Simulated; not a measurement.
# C3H7BClFO: molecular dynamics, part 2 of 2

The plan is to follow the molecule's vibrations and see whether its bonds hold. The start is relaxed first. Runs: 40 steps of 3 fs under a Nosé-Hoover thermostat at 1500 K; 79 steps of 0.25 fs under a Nosé-Hoover thermostat at 100 K; 40 steps of 2 fs at constant energy, with velocities drawn for 1500 K. SMILES of the start: COB(Cl)CCF.

UKS LDA/STO-3G. Earlier steps stand in the parts before.

**7. More of the same log: dynamics from the start**

The log, continued (excerpt; [...] marks lines left out):

```text
md step    38: t =     9.50 fs  T =    39.7 K  F+E_penalty+E_count = -20827.25619262 eV  E_kin = 0.061524 eV  conserved = -20827.19983469 eV  (21 SCF iters)
[...]
md step    48: t =    12.00 fs  T =    77.9 K  F+E_penalty+E_count = -20827.31025274 eV  E_kin = 0.120828 eV  conserved = -20827.19992579 eV  (22 SCF iters)
[...]
Atom 10 at     1.658360     1.102601    -0.118394 Å, force    -0.137649     0.033614     0.556279 eV/Å
Atom 11 at     0.606650     1.604682    -1.381583 Å, force    -0.467948     0.034216    -0.062935 eV/Å
Atom 12 at    -1.274431     2.106459     0.311091 Å, force     0.114389     0.063955    -0.121232 eV/Å
Atom 13 at    -0.093986     1.820545     1.618278 Å, force     0.111034    -0.187413     0.409998 eV/Å
Dipole moment:     0.241980    -0.493775     0.143306 e Å
```

Wall time 6.5 min (1 thread of Arm Neoverse N1, shared host); peak memory 0.12 GiB.

**8. Frames and traces**

The trajectory, every 4 steps (energies from step 0):

```csv
time (fs),T (K),potential energy change (meV/atom),conserved energy change (meV/atom)
0.0,100,0.0,0.00
1.0,93,0.8,0.00
2.0,77,2.6,0.01
3.0,60,4.5,0.01
4.0,51,5.5,0.01
5.0,49,5.7,0.01
6.0,50,5.7,0.00
7.0,47,6.0,0.00
8.0,42,6.7,0.01
9.0,38,7.2,0.01
10.0,43,6.7,0.01
11.0,58,5.2,0.01
12.0,78,3.2,0.00
13.0,93,1.7,0.00
14.0,98,1.6,0.00
15.0,90,2.7,0.00
16.0,77,4.4,0.01
17.0,68,5.6,0.01
18.0,67,6.1,0.01
19.0,69,6.0,0.01
19.8,69,6.2,0.00
```

time (fs), T (K) and a bar:
```
      0.0        100 ##############################
      0.8         96 ############################
      1.8         81 #####################
      2.5         68 ##############
      3.5         54 #######
      4.2         50 #####
      5.2         49 #####
      6.0         50 #####
      6.8         48 ####
      7.8         43 ##
      8.5         39 
      9.5         40 
     10.2         46 ###
     11.2         63 ############
     12.0         78 ###################
     13.0         93 ###########################
     13.8         98 #############################
     14.5         95 ###########################
     15.5         84 ######################
     16.2         74 #################
     17.2         67 ##############
     18.0         67 #############
     19.0         69 ###############
     19.8         69 ###############
```

**9. Positions and forces**

Positions (Å) and forces (eV/Å):

```xyz
14
time_fs=2.8 T=64 dE=0.0567
C     0.041   -2.644    0.048    0.197   -0.028   -1.395
O     0.657   -1.318    0.024   -0.129    0.027    0.010
B    -0.070   -0.249   -0.352    0.207    0.215   -0.034
Cl   -1.805   -0.400   -0.833    0.013   -0.009    0.010
C     0.601    1.173   -0.363    0.095   -0.112    1.199
C    -0.206    2.196    0.542   -0.473   -0.445   -1.188
F     0.296    3.475    0.444    0.329    0.556    0.043
H    -1.013   -2.595   -0.301   -0.060    0.052    0.214
H     0.122   -3.042    1.055   -0.036   -0.346    0.889
H     0.608   -3.306   -0.655   -0.074    0.230    0.296
H     1.643    1.126    0.038   -0.403   -0.004   -0.496
H     0.591    1.588   -1.374    0.232    0.158   -0.483
H    -1.273    2.166    0.176    0.096   -0.055    0.184
H    -0.195    1.836    1.582    0.008   -0.240    0.752
14
time_fs=5.8 T=50 dE=0.0795
C     0.040   -2.637    0.053    0.193   -0.235   -0.749
O     0.662   -1.315    0.026   -0.248    0.060   -0.024
B    -0.074   -0.251   -0.352    0.360    0.359   -0.072
Cl   -1.808   -0.403   -0.839    0.058   -0.007    0.030
C     0.605    1.171   -0.371   -0.429    0.145    1.028
C    -0.196    2.199    0.550   -0.528   -0.983   -0.930
F     0.294    3.472    0.444    0.554    0.912    0.056
H    -1.009   -2.590   -0.306   -0.151    0.094    0.337
H     0.133   -3.041    1.073   -0.157   -0.117    0.286
H     0.590   -3.299   -0.652    0.159    0.080    0.161
H     1.634    1.126    0.046   -0.092   -0.028   -0.599
H     0.567    1.607   -1.383    0.389   -0.062   -0.099
H    -1.257    2.171    0.182   -0.103   -0.123    0.219
H    -0.178    1.831    1.600   -0.005   -0.096    0.355
14
time_fs=8.5 T=39 dE=0.0981
C     0.040   -2.632    0.053    0.028   -0.356    0.611
O     0.665   -1.312    0.027   -0.326    0.084   -0.068
B    -0.076   -0.250   -0.354    0.378    0.344   -0.092
Cl   -1.812   -0.406   -0.844    0.139    0.007    0.057
C     0.607    1.169   -0.371   -1.081    0.479    0.173
C    -0.190    2.195    0.553   -0.246   -1.104    0.071
F     0.294    3.472    0.446    0.549    0.807    0.054
H    -1.011   -2.582   -0.298   -0.155    0.096    0.334
H     0.137   -3.046    1.100   -0.245    0.272   -0.718
H     0.580   -3.291   -0.642    0.428   -0.224   -0.166
H     1.623    1.125    0.031    0.530   -0.059   -0.353
H     0.560    1.622   -1.395    0.413   -0.366    0.483
H    -1.247    2.170    0.196   -0.375   -0.172    0.145
H    -0.162    1.823    1.629   -0.035    0.193   -0.532
14
time_fs=11.2 T=63 dE=0.0658
C     0.041   -2.629    0.057   -0.069   -0.320    0.676
O     0.666   -1.308    0.029   -0.364    0.098   -0.077
B    -0.076   -0.247   -0.356    0.265    0.184   -0.107
Cl   -1.815   -0.409   -0.849    0.243    0.023    0.093
C     0.602    1.171   -0.370   -0.825    0.432   -0.019
C    -0.186    2.185    0.555   -0.138   -0.512    0.429
F     0.296    3.476    0.447    0.359    0.324    0.060
H    -1.018   -2.571   -0.278   -0.014    0.045    0.247
H     0.133   -3.041    1.105   -0.175    0.283   -0.729
H     0.584   -3.289   -0.638    0.319   -0.192   -0.149
H     1.629    1.122    0.002    0.491   -0.063   -0.188
H     0.567    1.625   -1.392    0.259   -0.344    0.412
H    -1.249    2.163    0.216   -0.315   -0.182    0.122
H    -0.147    1.820    1.641   -0.035    0.223   -0.771
14
time_fs=14.0 T=98 dE=0.0222
C     0.041   -2.628    0.064    0.010   -0.102   -0.543
O     0.666   -1.304    0.030   -0.354    0.073   -0.045
B    -0.073   -0.243   -0.359    0.057   -0.040   -0.119
Cl   -1.817   -0.413   -0.854    0.349    0.038    0.131
C     0.593    1.175   -0.369    0.301   -0.008    0.451
C    -0.182    2.172    0.560   -0.326    0.537   -0.121
F     0.299    3.481    0.449    0.085   -0.283    0.071
H    -1.026   -2.558   -0.248    0.122   -0.035    0.070
H     0.122   -3.027    1.087    0.031   -0.097    0.292
H     0.599   -3.293   -0.637   -0.103    0.134    0.175
H     1.651    1.116   -0.035   -0.249   -0.026   -0.121
H     0.583    1.617   -1.376   -0.017    0.000   -0.268
H    -1.262    2.150    0.241    0.068   -0.143    0.146
H    -0.133    1.825    1.629    0.025   -0.047   -0.117
14
time_fs=17.0 T=68 dE=0.0791
C     0.041   -2.627    0.068    0.102    0.227   -1.056
O     0.664   -1.298    0.031   -0.284   -0.023   -0.013
B    -0.070   -0.238   -0.363   -0.198   -0.211   -0.116
Cl   -1.819   -0.416   -0.859    0.446    0.058    0.161
C     0.584    1.180   -0.364    1.062   -0.348    0.316
C    -0.180    2.160    0.565   -0.360    1.449   -0.724
F     0.303    3.486    0.451   -0.199   -0.778    0.066
H    -1.031   -2.544   -0.213    0.077   -0.113   -0.204
H     0.111   -3.015    1.078    0.221   -0.344    0.967
H     0.612   -3.293   -0.630   -0.346    0.232    0.245
H     1.666    1.109   -0.081   -0.642    0.018    0.162
H     0.601    1.607   -1.368   -0.305    0.222   -0.621
H    -1.274    2.129    0.276    0.310   -0.052    0.068
H    -0.115    1.829    1.611    0.117   -0.338    0.747
14
time_fs=19.8 T=69 dE=0.0870
C     0.042   -2.625    0.066    0.005    0.285    0.440
O     0.661   -1.293    0.032   -0.184   -0.141   -0.018
B    -0.069   -0.235   -0.368   -0.374   -0.225   -0.089
Cl   -1.821   -0.420   -0.864    0.494    0.083    0.170
C     0.582    1.182   -0.359    0.693   -0.198   -0.827
C    -0.180    2.158    0.565    0.097    1.417   -0.007
F     0.306    3.487    0.453   -0.385   -0.928    0.029
H    -1.033   -2.535   -0.186   -0.046   -0.156   -0.408
H     0.109   -3.015    1.102    0.238   -0.004    0.053
H     0.612   -3.285   -0.615   -0.159   -0.078   -0.124
H     1.658    1.103   -0.118   -0.138    0.034    0.556
H     0.607    1.605   -1.382   -0.468    0.034   -0.063
H    -1.274    2.107    0.311    0.114    0.064   -0.121
H    -0.094    1.821    1.618    0.111   -0.187    0.410
```

Reading of run 2. Against a set 100 K the second half averages 75 K with a spread of 14 K; 4 meV/atom has gone into potential energy, and a thermostat that acts over some 20 fs has not made it up in 20 fs. The conserved energy strays from its start by at most 0.01 meV/atom, 0.1 % of the mean kinetic energy, so a step of 0.25 fs is short enough over this time. No bond forms or breaks.

**10. Run 3**

40 steps of 2 fs at constant energy, with velocities drawn for 1500 K, from the relaxed start.

File input.yaml:

```yaml
crystal:
  periodic: [false, false, false]
  atoms:
    - { symbol: C, position_ang: [0.042884, -2.650304, 0.035295] }
    - { symbol: O, position_ang: [0.652864, -1.321223, 0.02231] }
    - { symbol: B, position_ang: [-0.063788, -0.246131, -0.35096] }
    - { symbol: Cl, position_ang: [-1.801247, -0.396401, -0.828041] }
    - { symbol: C, position_ang: [0.596561, 1.174156, -0.349718] }
    - { symbol: C, position_ang: [-0.218026, 2.191087, 0.526799] }
    - { symbol: F, position_ang: [0.300024, 3.47969, 0.442774] }
    - { symbol: H, position_ang: [-1.01845, -2.596861, -0.288098] }
    - { symbol: H, position_ang: [0.111226, -3.053097, 1.066923] }
    - { symbol: H, position_ang: [0.622079, -3.30395, -0.649121] }
    - { symbol: H, position_ang: [1.637529, 1.125631, 0.013886] }
    - { symbol: H, position_ang: [0.620574, 1.575567, -1.380586] }
    - { symbol: H, position_ang: [-1.284249, 2.160012, 0.176688] }
    - { symbol: H, position_ang: [-0.210681, 1.832724, 1.590649] }
magnetization:
  spin_polarized: true
basis:
  gaussian: { orbitals: STO-3G }
hamiltonian:
  xc: lda
md:
  timestep: 2.0
  n_steps: 40
  ensemble: nve
  temperature: 1500.0
  initial_velocities: maxwell_boltzmann
  seed: 128865
```

Run with:

```sh
$ dft run input.yaml --threads 1 --pin off --max-ram 2048MiB --backend cpu --events-out ev --progress --plain --runs-dir out
```

The program printed (excerpt; [...] marks lines left out):

```text
Warning: RAYON_NUM_THREADS=1 ignored (pool sized by the plan → 1); use --threads N
[...]
Functional definition: SPW92
[...]
687 factors; integrals over basis functions are off by at most 1.7e-5 eV
[...]
mean field -20827.35509884 eV, -765.3911825942 hartree, gradient 4.6e-5 eV, S^2 0.000000; 0 other end points of the search recorded, 0 dependent functions left out
[...]
reference -20827.35512453 eV, -765.3911835381 hartree; 32, 32 occupied and 14, 14 virtual orbitals, 687 factors
[...]
Atom 9 at    -0.977601    -2.876509    -0.287405 Å, force    -0.063951     0.624593    -0.204564 eV/Å
Atom 10 at     1.816986     0.842355     0.062269 Å, force    -0.653418     0.512083    -0.791308 eV/Å
Atom 11 at     0.874793     1.803367    -1.234453 Å, force     0.034765    -1.158670     0.383999 eV/Å
Atom 12 at    -1.015875     1.601352     0.907325 Å, force     1.210215     0.198888     0.002987 eV/Å
Atom 13 at     0.599443     1.911273     1.645623 Å, force     1.455958    -0.157562     2.609277 eV/Å
Dipole moment:     0.406692    -0.395059     0.355526 e Å
```

Wall time 3.5 min (1 thread of Arm Neoverse N1, shared host); peak memory 0.12 GiB.

**11. What the atoms did**

The trajectory, every 2 steps (energies from step 0):

```csv
time (fs),T (K),potential energy change (meV/atom),total energy change (meV/atom)
0.0,1500,0.0,0.00
4.0,814,81.9,5.91
8.0,649,103.0,8.64
12.0,1043,57.8,7.12
16.0,646,104.1,9.49
20.0,754,87.2,4.55
24.0,786,84.9,5.78
28.0,675,99.2,7.88
32.0,730,93.6,8.28
36.0,546,116.2,10.42
40.0,744,91.3,7.55
44.0,846,79.7,7.30
48.0,675,98.5,7.10
52.0,704,96.7,8.58
56.0,905,76.7,10.71
60.0,911,74.3,8.96
64.0,830,83.9,9.63
68.0,742,93.4,9.42
72.0,806,83.8,6.84
76.0,782,88.5,8.92
80.0,737,94.3,9.75
```

time (fs), T (K) and a bar:
```
      0.0       1500 ##############################
      4.0        814 #########
      6.0        529 
     10.0        969 ##############
     14.0        938 #############
     18.0        633 ###
     20.0        754 #######
     24.0        786 ########
     28.0        675 #####
     32.0        730 ######
     34.0        687 #####
     38.0        630 ###
     42.0        868 ##########
     46.0        686 #####
     48.0        675 #####
     52.0        704 #####
     56.0        905 ############
     60.0        911 ############
     62.0        878 ###########
     66.0        722 ######
     70.0        736 ######
     74.0        804 #########
     76.0        782 ########
     80.0        737 ######
```

**12. Frames from the trajectory**

Extended XYZ, with forces in eV/Å:

```xyz
14
time_fs=12.0 T=1043 dE=0.8089
C    -0.072   -2.646    0.034   -1.791    0.708   -0.126
O     0.584   -1.361    0.032    1.579   -0.322    1.454
B     0.002   -0.219   -0.271    0.092   -0.095   -0.774
Cl   -1.702   -0.390   -0.815   -1.153    0.537   -0.146
C     0.624    1.204   -0.447   -2.032    0.915   -0.943
C    -0.209    2.157    0.553   -0.139    1.032   -4.071
F     0.228    3.477    0.450   -0.202   -0.118    0.098
H    -1.190   -2.545   -0.098    0.726    0.181    0.024
H     0.098   -3.236    0.942    0.624    0.006    0.453
H     0.324   -3.114   -0.847    0.473   -1.313   -1.006
H     1.709    1.457   -0.490   -0.503   -0.568    0.335
H     0.112    1.485   -1.429    1.324   -0.031    0.663
H    -1.296    2.038    0.190    0.876    0.141    0.726
H    -0.094    1.798    1.525    0.128   -1.073    3.314
14
time_fs=22.0 T=791 dE=1.2034
C    -0.185   -2.667   -0.030    1.038    1.007    3.829
O     0.619   -1.401    0.119    0.010    0.811   -1.508
B     0.060   -0.214   -0.274   -0.751   -1.055   -1.035
Cl   -1.649   -0.371   -0.809   -1.289    0.138   -0.263
C     0.531    1.278   -0.548    2.343   -2.084    0.167
C    -0.156    2.142    0.570   -2.322    0.643   -4.469
F     0.163    3.472    0.455    0.140    0.771    0.329
H    -1.269   -2.506    0.147    0.201    0.156   -0.066
H     0.309   -3.154    0.850   -0.924   -0.744   -0.263
H    -0.043   -3.327   -0.868    0.637    0.058   -1.714
H     1.659    1.282   -0.481   -0.821    0.551    0.154
H     0.287    1.478   -1.641   -0.189    0.393    1.473
H    -1.280    1.940    0.369    0.893    0.517    0.339
H     0.025    1.731    1.514    1.035   -1.161    3.025
14
time_fs=34.0 T=687 dE=1.3578
C    -0.213   -2.659    0.055   -0.542    0.824   -1.324
O     0.663   -1.414    0.146   -0.117   -0.154    0.480
B     0.075   -0.300   -0.385    0.538    0.726    0.169
Cl   -1.637   -0.344   -0.812   -1.774   -0.272   -0.590
C     0.553    1.213   -0.574    0.890    1.099    1.237
C    -0.151    2.112    0.542    0.988   -0.164    2.191
F     0.097    3.498    0.467   -0.112   -0.888   -0.625
H    -1.269   -2.344    0.289    0.585   -0.240    0.039
H     0.027   -3.603    0.686    0.646    1.804   -1.083
H    -0.182   -2.732   -1.089   -0.247   -1.445    1.419
H     1.625    1.462   -0.345   -0.423   -0.655   -0.684
H     0.258    1.757   -1.483    0.123   -0.881   -0.803
H    -1.274    1.939    0.669    0.886   -0.260   -0.282
H     0.451    1.720    1.449   -1.441    0.505   -0.143
14
time_fs=46.0 T=686 dE=1.4089
C    -0.232   -2.547    0.062    0.502   -2.966    0.581
O     0.688   -1.418    0.158   -0.676    1.616   -2.245
B     0.131   -0.322   -0.458   -0.652    0.854    1.853
Cl   -1.682   -0.328   -0.836    0.519   -0.289   -0.202
C     0.639    1.181   -0.520   -0.935   -1.320    0.601
C    -0.075    2.096    0.623    0.405   -1.054    1.687
F     0.028    3.477    0.444    0.127   -0.849   -0.146
H    -1.173   -2.263    0.631    0.885   -0.916   -0.145
H     0.459   -3.378    0.472   -1.728    0.687    0.211
H    -0.564   -2.978   -0.955    0.624    1.441    0.807
H     1.697    1.253   -0.617    1.731    0.367    0.597
H     0.283    1.347   -1.537   -0.587    1.496   -0.395
H    -1.150    1.738    0.564    0.200    0.444    0.035
H     0.276    1.808    1.786   -0.415    0.490   -3.240
14
time_fs=58.0 T=1008 dE=0.8676
C    -0.197   -2.569    0.149    1.140    0.601    2.365
O     0.670   -1.341    0.048   -0.062   -1.884    0.971
B     0.078   -0.231   -0.378   -1.689   -0.241   -1.129
Cl   -1.715   -0.321   -0.866    0.774    0.189    0.220
C     0.740    1.138   -0.473   -0.003    2.720    0.781
C    -0.004    2.038    0.634   -0.772   -1.036    2.113
F    -0.022    3.412    0.405    0.727   -0.513   -0.046
H    -0.937   -2.523    0.984   -0.359    0.974   -0.616
H     0.360   -3.457    0.516    0.945    0.188   -0.949
H    -0.648   -2.678   -0.811   -1.008   -0.699   -1.332
H     1.841    1.216   -0.362   -0.314   -0.195   -0.111
H     0.380    1.811   -1.274    0.538   -1.004   -1.111
H    -1.092    1.672    0.543    0.826    0.226    0.525
H     0.412    1.758    1.708   -0.745    0.675   -1.682
14
time_fs=68.0 T=742 dE=1.3073
C    -0.124   -2.578    0.253   -0.592    1.847   -1.609
O     0.641   -1.326   -0.023   -0.452    0.918    0.544
B    -0.062   -0.177   -0.373    4.081   -1.095   -0.013
Cl   -1.725   -0.312   -0.889   -1.441    0.175   -0.303
C     0.795    1.245   -0.414    0.359   -4.094   -0.619
C     0.006    1.989    0.656    0.237    0.596    2.124
F    -0.029    3.340    0.370   -0.583    0.613    0.339
H    -0.830   -2.369    1.069    0.611   -0.765    1.177
H     0.487   -3.486    0.158    0.531    0.036    1.125
H    -0.820   -2.649   -0.567   -0.962   -0.318   -1.355
H     1.865    1.116   -0.067   -1.086   -0.115   -0.410
H     0.860    1.548   -1.487   -0.672    0.802    0.730
H    -1.038    1.505    0.855    0.975    0.978   -0.522
H     0.608    1.784    1.649   -1.007    0.422   -1.206
14
time_fs=80.0 T=737 dE=1.3196
C    -0.097   -2.505    0.268    2.187   -1.491   -0.710
O     0.589   -1.290   -0.053    0.873   -1.028    0.728
B     0.040   -0.173   -0.434   -3.882   -1.150   -1.684
Cl   -1.765   -0.293   -0.919    0.989    0.431    0.232
C     0.798    1.082   -0.368    1.884    3.730    1.054
C     0.057    2.019    0.750   -2.773   -1.538   -2.463
F    -0.060    3.309    0.334    0.309    1.229   -0.317
H    -0.174   -2.593    1.317   -1.725    0.851    2.640
H     0.741   -3.218    0.255    0.155   -1.051   -1.479
H    -0.978   -2.877   -0.287   -0.064    0.625   -0.205
H     1.817    0.842    0.062   -0.653    0.512   -0.791
H     0.875    1.803   -1.234    0.035   -1.159    0.384
H    -1.016    1.601    0.907    1.210    0.199    0.003
H     0.599    1.911    1.646    1.456   -0.158    2.609
```

On run 3: The temperature starts at 1500 K and averages 792 K in the second half, where it ranges from 583 to 1008 K. About half is expected from a start at a minimum: kinetic energy passes into potential energy until both shares match. The total energy strays from its start by at most 10.71 meV/atom, 12 % of the mean kinetic energy, which is poor: the step of 2 fs is too long for the fastest motion. The bonding pattern survives the run.

**13. Results**

The summary covers parts 1 to 2.

| quantity | value |
| --- | --- |
| relaxation of the start | 25 moves, 1.472 eV lower |
| run 1: length | 40 steps of 3 fs |
| run 1: temperature, first and last step | 1500 and 1364 K |
| run 1: temperature, second half | mean 4157 K, from 1364 to 15213 K |
| run 1: potential energy, second half | +2734 meV/atom from this run's first step |
| run 1: largest change of the conserved energy | 114923.34 meV/atom |
| run 1: bonds formed or broken | 8 |
| run 2: length | 79 steps of 0.25 fs |
| run 2: temperature, first and last step | 100 and 69 K |
| run 2: temperature, second half | mean 75 K, from 43 to 98 K |
| run 2: potential energy, second half | +4 meV/atom from this run's first step |
| run 2: largest change of the conserved energy | 0.01 meV/atom |
| run 2: bonds formed or broken | 0 |
| run 3: length | 40 steps of 2 fs |
| run 3: temperature, first and last step | 1500 and 737 K |
| run 3: temperature, second half | mean 792 K, from 583 to 1008 K |
| run 3: potential energy, second half | +87 meV/atom from this run's first step |
| run 3: largest change of the total energy | 10.71 meV/atom |
| run 3: bonds formed or broken | 0 |

Mean temperatures of the second halves: none that means anything (unstable run), 75 K, 792 K. Bonds changed in run 1 (an artefact of the unstable or too long step). Averages from a run of 80 fs with 14 atoms are rough. The nuclei move classically, without zero-point motion, which matters most for hydrogen. The basis is very small, so the numbers are rough.
